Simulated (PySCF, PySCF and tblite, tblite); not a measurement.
# 2-vinyl-1,3-dioxolane (C₅H₈O₂): a scan of pseudorotation, part 3 of 4

PySCF and tblite. Atoms count from 0. The steps go on from the part before.

## 12. Shieldings, coordinate held at 252: PBE0/pcSseg-1

Job settings and geometry (Å):

```
{"job": {"kind": "nmr", "xc": "PBE0", "basis": "pcSseg-1", "every": 2, "pop": false}, "charge": 0, "multiplicity": 1}
C      1.925467     1.178861    -0.167456
C      1.537960    -0.076417    -0.059346
C      0.421547    -0.538982     0.851822
O     -0.330784    -1.574600     0.253262
C     -1.445358    -0.975418    -0.377406
C     -1.439333     0.480822     0.131677
O     -0.493848     0.470259     1.178674
H      2.731434     1.472611    -0.817884
H      1.448319     1.958248     0.403526
H      1.997054    -0.877302    -0.620614
H      0.849528    -0.930291     1.786740
H     -1.340049    -1.023674    -1.466865
H     -2.340592    -1.524180    -0.073342
H     -2.395731     0.799455     0.545859
H     -1.130729     1.171813    -0.663128
```

The program printed:

```text
coarse grid: 12568 points
cycle   1  E = -345.1465130323  dE =  1.085e+00  |g| = 7.364e-01  |ddm| = 3.403e+00
cycle   2  E = -345.0655649913  dE =  8.095e-02  |g| = 1.013e+00  |ddm| = 1.272e+00
cycle   3  E = -345.2445053565  dE = -1.789e-01  |g| = 8.867e-02  |ddm| = 8.028e-01
cycle   4  E = -345.2458997112  dE = -1.394e-03  |g| = 3.438e-02  |ddm| = 8.520e-02
cycle   5  E = -345.2461627723  dE = -2.631e-04  |g| = 1.088e-02  |ddm| = 3.252e-02
cycle   6  E = -345.2461857058  dE = -2.293e-05  |g| = 4.558e-03  |ddm| = 1.063e-02
cycle   7  E = -345.2461907784  dE = -5.073e-06  |g| = 4.244e-04  |ddm| = 3.721e-03
final grid: 121432 points
cycle   8  E = -345.3106152431  dE = -2.262e-05  |g| = 1.417e-02  |ddm| = 2.603e-02
cycle   9  E = -345.3105768208  dE =  3.842e-05  |g| = 2.058e-02  |ddm| = 2.143e-02
cycle  10  E = -345.3106515907  dE = -7.477e-05  |g| = 1.098e-03  |ddm| = 1.330e-02
cycle  11  E = -345.3106518590  dE = -2.683e-07  |g| = 1.702e-04  |ddm| = 1.043e-03
cycle  12  E = -345.3106518633  dE = -4.325e-09  |g| = 9.696e-05  |ddm| = 1.918e-04
cycle  13  E = -345.3106518656  dE = -2.265e-09  |g| = 2.803e-05  |ddm| = 9.617e-05
cycle  14  E = -345.3106518657  dE = -1.796e-10  |g| = 5.266e-06  |ddm| = 2.466e-05
converged SCF energy = -345.3106518657

GIAO shielding tensors (ppm)
atom      isotropic    diamagn.    paramagn.     s11        s22        s33       span
  0 C       64.203     254.135    -189.931    -53.656     71.274    174.992    228.648
  1 C       40.340     258.559    -218.220    -75.550     58.664    137.904    213.454
  2 C       77.754     245.396    -167.643     43.393     85.696    104.172     60.779
  3 O      250.997     398.578    -147.581    144.614    258.627    349.749    205.136
  4 C      120.250     246.574    -126.324     84.329    107.669    168.753     84.423
  5 C      120.936     247.484    -126.548     82.061    109.964    170.783     88.722
  6 O      257.632     398.136    -140.504    174.661    274.765    323.469    148.809
  7 H       26.190      28.888      -2.698     23.348     25.533     29.691      6.343
  8 H       25.872      31.532      -5.660     22.132     24.664     30.820      8.688
  9 H       25.742      31.761      -6.019     23.054     25.517     28.654      5.600
 10 H       25.582      29.285      -3.702     22.757     23.720     30.271      7.514
 11 H       27.705      30.024      -2.319     24.206     25.500     33.409      9.203
 12 H       27.626      28.731      -1.105     23.009     25.571     34.299     11.291
 13 H       27.607      29.185      -1.578     23.693     25.468     33.661      9.968
 14 H       27.665      31.219      -3.554     23.604     26.146     33.246      9.642
```

Wall time 12 s (1 thread of Intel Xeon 6975P-C, shared host); peak memory 0.75 GiB.

Key values: HOMO -7.57 eV, LUMO 0.05 eV; dipole 1.59 D.

## 13. Shieldings, coordinate held at 323.9: PBE0/pcSseg-1

Job settings and geometry (Å):

```
{"job": {"kind": "nmr", "xc": "PBE0", "basis": "pcSseg-1", "every": 2, "pop": false}, "charge": 0, "multiplicity": 1}
C      1.986572     1.069462    -0.353276
C      1.632578    -0.112736     0.109531
C      0.378410    -0.365853     0.916022
O     -0.346838    -1.464129     0.414450
C     -1.295244    -0.920205    -0.474258
C     -1.656350     0.410376     0.195692
O     -0.486747     0.751396     0.913952
H      2.890003     1.212182    -0.921325
H      1.380866     1.939986    -0.163925
H      2.217581    -1.005076    -0.062995
H      0.660986    -0.609223     1.953833
H     -0.848862    -0.753808    -1.464301
H     -2.128240    -1.617068    -0.550721
H     -2.490989     0.291706     0.897664
H     -1.886642     1.204180    -0.517880
```

The program printed:

```text
coarse grid: 12568 points
cycle   1  E = -345.1464990913  dE =  1.085e+00  |g| = 7.376e-01  |ddm| = 3.402e+00
cycle   2  E = -345.0657980782  dE =  8.070e-02  |g| = 1.013e+00  |ddm| = 1.278e+00
cycle   3  E = -345.2451216425  dE = -1.793e-01  |g| = 8.663e-02  |ddm| = 8.083e-01
cycle   4  E = -345.2464319495  dE = -1.310e-03  |g| = 3.366e-02  |ddm| = 8.267e-02
cycle   5  E = -345.2466848052  dE = -2.529e-04  |g| = 1.058e-02  |ddm| = 3.211e-02
cycle   6  E = -345.2467064474  dE = -2.164e-05  |g| = 4.508e-03  |ddm| = 1.028e-02
cycle   7  E = -345.2467114116  dE = -4.964e-06  |g| = 4.238e-04  |ddm| = 3.712e-03
final grid: 121432 points
cycle   8  E = -345.3115367951  dE = -2.440e-05  |g| = 1.398e-02  |ddm| = 2.544e-02
cycle   9  E = -345.3115005760  dE =  3.622e-05  |g| = 2.016e-02  |ddm| = 2.102e-02
cycle  10  E = -345.3115722862  dE = -7.171e-05  |g| = 1.119e-03  |ddm| = 1.303e-02
cycle  11  E = -345.3115725654  dE = -2.792e-07  |g| = 1.626e-04  |ddm| = 1.053e-03
cycle  12  E = -345.3115725697  dE = -4.252e-09  |g| = 7.898e-05  |ddm| = 1.700e-04
cycle  13  E = -345.3115725710  dE = -1.266e-09  |g| = 2.887e-05  |ddm| = 8.043e-05
cycle  14  E = -345.3115725711  dE = -1.861e-10  |g| = 4.953e-06  |ddm| = 2.436e-05
converged SCF energy = -345.3115725711

GIAO shielding tensors (ppm)
atom      isotropic    diamagn.    paramagn.     s11        s22        s33       span
  0 C       62.764     254.157    -191.393    -54.704     67.289    175.707    230.410
  1 C       40.512     258.704    -218.192    -72.700     54.427    139.808    212.508
  2 C       77.643     244.129    -166.487     43.658     83.455    105.815     62.158
  3 O      247.389     398.608    -151.219    159.947    254.986    327.234    167.287
  4 C      120.519     248.271    -127.752     83.070    112.324    166.163     83.093
  5 C      117.958     245.669    -127.711     82.795    106.995    164.083     81.288
  6 O      273.599     399.199    -125.600    171.273    294.920    354.603    183.331
  7 H       26.130      28.733      -2.603     23.410     25.561     29.418      6.008
  8 H       25.854      31.840      -5.985     22.357     24.280     30.926      8.569
  9 H       25.651      31.469      -5.818     23.137     25.548     28.269      5.131
 10 H       25.648      29.383      -3.734     22.869     23.507     30.568      7.699
 11 H       27.795      31.095      -3.300     24.042     25.626     33.717      9.675
 12 H       27.629      28.966      -1.338     23.895     25.513     33.477      9.582
 13 H       27.657      28.917      -1.260     22.671     25.434     34.867     12.196
 14 H       27.578      29.745      -2.167     23.742     25.773     33.219      9.477
```

Run time: 12 s. Hardware: 1 thread of Intel Xeon 6975P-C, shared host; peak memory 0.75 GiB.

In short: HOMO -7.48 eV, LUMO 0.20 eV; dipole 1.46 D.

## 14. Couplings, coordinate held at 359.9: B3LYP/6-31G*+pcJ-1

Job settings and geometry (Å):

```
{"job": {"kind": "j", "xc": "B3LYP", "basis": {"default": "6-31G*", "H": "pcJ-1"}, "nuclei": ["H"], "every": 4, "pop": false}, "charge": 0, "multiplicity": 1}
C      2.126648     1.063249    -0.330389
C      1.725075    -0.087014     0.172230
C      0.373385    -0.310147     0.803257
O     -0.287681    -1.419341     0.213880
C     -1.386038    -0.919142    -0.515136
C     -1.722599     0.369209     0.236635
O     -0.455886     0.817992     0.663234
H      3.100032     1.178357    -0.775853
H      1.490899     1.931714    -0.299257
H      2.336104    -0.977740     0.152229
H      0.511796    -0.555560     1.874733
H     -1.093786    -0.706673    -1.552802
H     -2.180130    -1.664926    -0.495682
H     -2.365566     0.157829     1.102389
H     -2.172042     1.143491    -0.384101
```

The program printed:

```text
coarse grid: 12568 points
cycle   1  E = -345.6773341249  dE =  1.059e+00  |g| = 8.034e-01  |ddm| = 3.444e+00
cycle   2  E = -345.5449457133  dE =  1.324e-01  |g| = 1.171e+00  |ddm| = 1.554e+00
cycle   3  E = -345.8016895571  dE = -2.567e-01  |g| = 1.007e-01  |ddm| = 9.875e-01
cycle   4  E = -345.8036886020  dE = -1.999e-03  |g| = 3.625e-02  |ddm| = 1.092e-01
cycle   5  E = -345.8039877925  dE = -2.992e-04  |g| = 1.281e-02  |ddm| = 3.878e-02
cycle   6  E = -345.8040214842  dE = -3.369e-05  |g| = 5.465e-03  |ddm| = 1.374e-02
cycle   7  E = -345.8040291048  dE = -7.621e-06  |g| = 5.257e-04  |ddm| = 4.758e-03
final grid: 121432 points
cycle   8  E = -345.7475604329  dE = -3.484e-05  |g| = 6.670e-03  |ddm| = 2.217e-02
cycle   9  E = -345.7475547668  dE =  5.666e-06  |g| = 8.610e-03  |ddm| = 1.170e-02
cycle  10  E = -345.7475709655  dE = -1.620e-05  |g| = 1.046e-03  |ddm| = 6.459e-03
cycle  11  E = -345.7475711829  dE = -2.174e-07  |g| = 1.548e-04  |ddm| = 9.867e-04
cycle  12  E = -345.7475711872  dE = -4.297e-09  |g| = 4.575e-05  |ddm| = 1.457e-04
cycle  13  E = -345.7475711876  dE = -3.481e-10  |g| = 2.287e-05  |ddm| = 5.447e-05
converged SCF energy = -345.7475711876

Indirect spin-spin couplings (Hz)
  i      j    bonds     total        FC       PSO       DSO        SD
  7 H    8 H    2      0.642     1.367     2.738    -3.462         -
  7 H    9 H    3     11.704    12.237     0.184    -0.717         -
  7 H   10 H    4     -2.296    -1.770     1.038    -1.564         -
  7 H   12 H    6     -0.294     0.095     0.797    -1.186         -
  7 H   13 H    6     -0.423     0.009     0.896    -1.328         -
  7 H   14 H    6     -0.308    -0.007     0.585    -0.887         -
  8 H    9 H    3     16.811    18.412     1.606    -3.208         -
  8 H   10 H    4     -2.484    -2.112     0.713    -1.086         -
  8 H   12 H    6     -0.391    -0.001     0.797    -1.187         -
  8 H   13 H    6     -0.336    -0.019     0.720    -1.037         -
  9 H   10 H    3      1.864     1.809     0.376    -0.321         -
  9 H   11 H    5     -0.174    -0.024     0.307    -0.458         -
  9 H   12 H    5     -0.300     0.082     0.903    -1.285         -
  9 H   13 H    5     -0.458     0.000     1.046    -1.504         -
 10 H   11 H    4     -0.230     0.523     1.646    -2.399         -
 10 H   12 H    4     -1.218    -0.695     1.156    -1.679         -
 10 H   13 H    4      0.259     0.303     0.022    -0.066         -
 10 H   14 H    4     -1.219    -0.495     1.561    -2.285         -
 11 H   12 H    2     -7.382    -6.941     1.743    -2.184         -
 11 H   13 H    3     10.227    11.122     1.719    -2.613         -
 11 H   14 H    3      5.820     5.685    -0.084     0.220         -
 12 H   13 H    3      5.924     5.791    -0.066     0.200         -
 12 H   14 H    3      0.090     0.527     0.945    -1.381         -
 13 H   14 H    2     -7.491    -7.040     1.757    -2.208         -
```

It took 14 s on 1 thread of Intel Xeon 6975P-C, shared host; peak memory 0.83 GiB.

This run: HOMO -6.88 eV, LUMO 0.45 eV; dipole 1.20 D.

## 15. Couplings, coordinate held at 72: B3LYP/6-31G*+pcJ-1

Job settings and geometry (Å):

```
{"job": {"kind": "j", "xc": "B3LYP", "basis": {"default": "6-31G*", "H": "pcJ-1"}, "nuclei": ["H"], "every": 4, "pop": false}, "charge": 0, "multiplicity": 1}
C      2.338000     1.137836    -0.079464
C      1.816923    -0.050861     0.149498
C      0.377476    -0.279132     0.501381
O     -0.174356    -1.289111    -0.320844
C     -1.558156    -1.029246    -0.432313
C     -1.733187     0.381942     0.170935
O     -0.415962     0.858568     0.310764
H      3.378868     1.259537    -0.325528
H      1.733485     2.026667    -0.025499
H      2.391345    -0.963430     0.093328
H      0.305665    -0.609799     1.565740
H     -1.829248    -1.070474    -1.490455
H     -2.132406    -1.781014     0.121689
H     -2.227065     0.327872     1.151275
H     -2.277159     1.068933    -0.477023
```

The program printed:

```text
coarse grid: 12568 points
cycle   1  E = -345.6739839664  dE =  1.069e+00  |g| = 8.107e-01  |ddm| = 3.442e+00
cycle   2  E = -345.5286008053  dE =  1.454e-01  |g| = 1.202e+00  |ddm| = 1.624e+00
cycle   3  E = -345.8006928317  dE = -2.721e-01  |g| = 9.762e-02  |ddm| = 1.048e+00
cycle   4  E = -345.8025627048  dE = -1.870e-03  |g| = 3.575e-02  |ddm| = 1.043e-01
cycle   5  E = -345.8028555043  dE = -2.928e-04  |g| = 1.242e-02  |ddm| = 3.732e-02
cycle   6  E = -345.8028866312  dE = -3.113e-05  |g| = 5.340e-03  |ddm| = 1.323e-02
cycle   7  E = -345.8028938212  dE = -7.190e-06  |g| = 4.929e-04  |ddm| = 4.591e-03
final grid: 121432 points
cycle   8  E = -345.7465334651  dE = -3.373e-05  |g| = 6.537e-03  |ddm| = 2.065e-02
cycle   9  E = -345.7465287634  dE =  4.702e-06  |g| = 8.219e-03  |ddm| = 1.126e-02
cycle  10  E = -345.7465437095  dE = -1.495e-05  |g| = 1.052e-03  |ddm| = 6.110e-03
cycle  11  E = -345.7465439320  dE = -2.225e-07  |g| = 1.500e-04  |ddm| = 1.019e-03
cycle  12  E = -345.7465439360  dE = -3.989e-09  |g| = 4.878e-05  |ddm| = 1.455e-04
cycle  13  E = -345.7465439364  dE = -3.586e-10  |g| = 2.772e-05  |ddm| = 5.630e-05
converged SCF energy = -345.7465439364

Indirect spin-spin couplings (Hz)
  i      j    bonds     total        FC       PSO       DSO        SD
  7 H    8 H    2      0.531     1.266     2.770    -3.505         -
  7 H    9 H    3     12.133    12.663     0.199    -0.728         -
  7 H   10 H    4     -2.653    -2.131     1.002    -1.524         -
  7 H   11 H    6     -0.288     0.015     0.575    -0.877         -
  7 H   12 H    6     -0.388    -0.006     0.791    -1.173         -
  7 H   13 H    6     -0.412    -0.016     0.803    -1.199         -
  7 H   14 H    6     -0.315     0.020     0.662    -0.997         -
  8 H    9 H    3     17.148    18.742     1.635    -3.230         -
  8 H   10 H    4     -2.623    -2.298     0.602    -0.928         -
  8 H   11 H    6     -0.236    -0.001     0.432    -0.666         -
  8 H   12 H    6     -0.417    -0.033     0.805    -1.189         -
  8 H   13 H    6     -0.262    -0.017     0.535    -0.779         -
  9 H   10 H    3      1.741     1.745     0.421    -0.425         -
  9 H   11 H    5     -0.302     0.015     0.742    -1.059         -
  9 H   12 H    5     -0.300     0.023     0.785    -1.109         -
  9 H   13 H    5     -0.477    -0.045     0.963    -1.395         -
 10 H   11 H    4     -0.951    -0.230     1.611    -2.332         -
 10 H   12 H    4      0.755     0.798     0.046    -0.089         -
 10 H   13 H    4      0.480     0.249    -0.552     0.784         -
 10 H   14 H    4     -1.357    -0.643     1.508    -2.223         -
 11 H   12 H    2     -6.688    -6.252     1.764    -2.200         -
 11 H   13 H    3      7.795     8.560     1.501    -2.266         -
 11 H   14 H    3      8.952     8.758    -0.179     0.373         -
 12 H   13 H    3      9.922     9.650    -0.324     0.597         -
 12 H   14 H    3      3.064     3.656     1.222    -1.814         -
 13 H   14 H    2     -8.014    -7.577     1.754    -2.191         -
```

Run time: 14 s. Hardware: 1 thread of Intel Xeon 6975P-C, shared host; peak memory 0.84 GiB.

In short: HOMO -6.99 eV, LUMO 0.41 eV; dipole 1.30 D.

[end of part 3 of 4]
